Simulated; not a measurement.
# Bi2B3Br: from a guess to a relaxed structure

The task: take a trial cell of Bi2B3Br to zero force and stress.

Computed with an electronic-structure code (DFT PBE, scalar-relativistic, plane waves, PAW, unless a step's input says otherwise).

**1. Starting point**

It takes space group P6/mmm (No. 191, hexagonal). The conventional cell has a = 5.012 Å, b = 5.012 Å, c = 6.439 Å, α = 90.00°, β = 90.00°, γ = 120.00°. Around B (site symmetry mmm) lie 4 B at 2.51 Å and 2 Br at 2.51 Å. Around Bi (site symmetry 6mm) lie 1 Br at 2.03 Å. Br (site symmetry 6/mmm) is surrounded by 2 Bi at 2.03 Å.

Structure file:

```cif
data_structure
_symmetry_space_group_name_H-M 'P 1'
_symmetry_Int_Tables_number 1
_cell_length_a 5.0120
_cell_length_b 5.0120
_cell_length_c 6.4389
_cell_angle_alpha 90.000
_cell_angle_beta 90.000
_cell_angle_gamma 120.000
_cell_volume 140.08
loop_
_atom_site_label
_atom_site_type_symbol
_atom_site_fract_x
_atom_site_fract_y
_atom_site_fract_z
_atom_site_occupancy
B1 B 0.50000 0.00000 0.50000 1
B2 B 0.00000 0.50000 0.50000 1
B3 B 0.50000 0.50000 0.50000 1
Bi1 Bi 0.00000 0.00000 0.81598 1
Bi2 Bi 0.00000 0.00000 0.18402 1
Br1 Br 0.00000 0.00000 0.50000 1
```

The cell is invented: random cell by space group and Wyckoff sites (P6/mmm, No. 191). The dimensions are guesses.

**2. A first look at the guess**

input.yaml reads:

```yaml
crystal:
  lattice:
    - [5.01201123, 0.0, 0.0]
    - [-2.50600561, 4.34052905, 0.0]
    - [0.0, 0.0, 6.43892699]
  atoms:
    - { symbol: B, position: [0.5, 0.0, 0.5] }
    - { symbol: B, position: [0.0, 0.5, 0.5] }
    - { symbol: B, position: [0.5, 0.5, 0.5] }
    - { symbol: Bi, position: [0.0, 0.0, 0.81598051] }
    - { symbol: Bi, position: [0.0, 0.0, 0.18401949] }
    - { symbol: Br, position: [0.0, 0.0, 0.5] }
basis:
  ecutwfc: 420
kpoints:
  mp_grid: { grid: [6, 6, 4] }
hamiltonian:
  xc: pbe
scf:
  occupations: { method: gaussian, width: 0.1 }
  lower_state_search: "off"
output:
  forces: true
  stress: true
  eigenvalues: true
```

On the command line:

```console
$ dft run input.yaml --threads 1 --pin off --max-ram 2560MiB --backend cpu --events-out ev --progress --plain --runs-dir out
```

Standard output (excerpt; [...] marks lines left out):

```text
Warning: RAYON_NUM_THREADS=1 ignored (pool sized by the plan → 1); use --threads N
[...]
Pseudopotentials: kind: paw
Pseudopotential: B, paw, valence charge 3, recommended cutoff 420 eV (normal), B.paw
Pseudopotential: Bi, paw, valence charge 15, recommended cutoff 420 eV (normal), Bi.paw
Pseudopotential: Br, paw, valence charge 7, recommended cutoff 420 eV (normal), Br.paw
Functional definition: PBE
[...]
Crystal: 6 atoms, lattice volume = 140.077 Å³
Basis set: ecut = 420 eV, 2751 PW (Γ), exchange–correlation on 72×72×90 points (8 copies of the dense FFT grid, shifted against one another)
Bands: 29, of which v1, the nominal top of the filled ones, is band 23 counted from 1 (22 counted from 0)
Symmetry: 24 space group operations
[...]
SCF converged after 7 iterations
Free energy (F): -28018.037406 eV
[...]
E sigma→0 (E₀):  -28018.034901 eV
Entropy (-TS):   -0.005010 eV (-0.835 meV/atom)
Fermi energy:    7.173088 eV
[...]
--- Forces (eV/Å), atoms counted from 1 ---
  atom   1  B      0.00000000     0.00000000     0.00000000
  atom   2  B      0.00000000     0.00000000     0.00000000
  atom   3  B      0.00000000     0.00000000    -0.00000000
  atom   4  Bi     0.00000000     0.00000000    10.49854607
  atom   5  Bi    -0.00000000    -0.00000000   -10.49854607
  atom   6  Br     0.00000000     0.00000000     0.00000000
[...]
--- Stress (GPa, compression-positive) ---
       -2.398833      -0.000000       0.000000
       -0.000000      -2.398833       0.000000
        0.000000       0.000000     125.702827
  P = ⅓ Tr σ = 40.3017 GPa (403.017 kbar)
--- Band table (eV; the first three rows and the last of 21) ---
[...]
```

It took 4.8 s on 1 thread of Arm Neoverse V2, shared host; peak memory 0.4 GiB.

The probe gives pressure 40.3 GPa, largest force 10.50 eV/Å, gap on this mesh none (metal). A cheap, loose relaxation comes first.

[end of part 1 of 3]
